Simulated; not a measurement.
# ZrBr: the cost of one run

Program: an electronic-structure code. Level of theory: DFT PBE+D3(BJ), scalar-relativistic, plane waves, PAW. These are calculated values, not measurements.

### 1 The structure to begin with

The structure is trigonal, space group P-3m1 (No. 164). Conventional cell: a = 3.503 Å, b = 3.503 Å, c = 24.080 Å, α = 90.00°, β = 90.00°, γ = 120.00°. Br (site symmetry 3m) is surrounded by 3 Zr at 2.74 Å. Zr (site symmetry 3m) has 3 Br at 2.74 Å and 3 Zr at 3.13 Å as nearest neighbours.

As a file:

```cif
data_structure
_symmetry_space_group_name_H-M 'P 1'
_symmetry_Int_Tables_number 1
_cell_length_a 3.5031
_cell_length_b 3.5031
_cell_length_c 24.0802
_cell_angle_alpha 90.000
_cell_angle_beta 90.000
_cell_angle_gamma 120.000
_cell_volume 255.92
loop_
_atom_site_label
_atom_site_type_symbol
_atom_site_fract_x
_atom_site_fract_y
_atom_site_fract_z
_atom_site_occupancy
Br1 Br 0.00000 0.00000 0.37375 1
Zr1 Zr 0.33333 0.66667 0.45042 1
Zr2 Zr 0.66667 0.33333 0.54958 1
Br2 Br 0.00000 0.00000 0.62625 1
```

Free-standing sheet.

### 2 Relaxing the sheet and its cell in the plane

File input.yaml:

```yaml
crystal:
  lattice:
    - [3.50310277, 0.0, 0.0]
    - [-1.75155139, 3.033776, 0.0]
    - [0.0, 0.0, 24.0801786352]
  atoms:
    - { symbol: Br, position: [0.0, 0.0, 0.3737513802] }
    - { symbol: Zr, position: [0.33333333, 0.66666667, 0.4504175901] }
    - { symbol: Zr, position: [0.66666667, 0.33333333, 0.5495824099] }
    - { symbol: Br, position: [0.0, 0.0, 0.6262486198] }
basis:
  ecutwfc: 420.0
  fft_grid_basis: typed
kpoints:
  mp_grid: { grid: [12, 12, 1] }
hamiltonian:
  xc: pbe
  dispersion: d3bj
  pseudopotentials: { kind: paw }
scf:
  occupations: { method: gaussian, width: 0.05 }
output:
  forces: true
  eigenvalues: true
  stress: true
efield:
  axis: 3
  dipole_correction: true
  ramp_width: 0.04
relax:
  adjacent_minimum: "off"
  f_tol: 0.02
  max_steps: 60
  cell: { fix: [c, alpha, beta], stress_tol: 0.05 }
```

Command:

```sh
dft run input.yaml --threads 1 --pin off --max-ram 2211MiB --backend cpu --events-out ev --progress --plain --runs-dir out
```

**Question.** How long does this run take on 1 thread of Arm Neoverse N1, shared host, and how much memory does it need?

About 2.5 min, with a peak of 0.45 GiB.
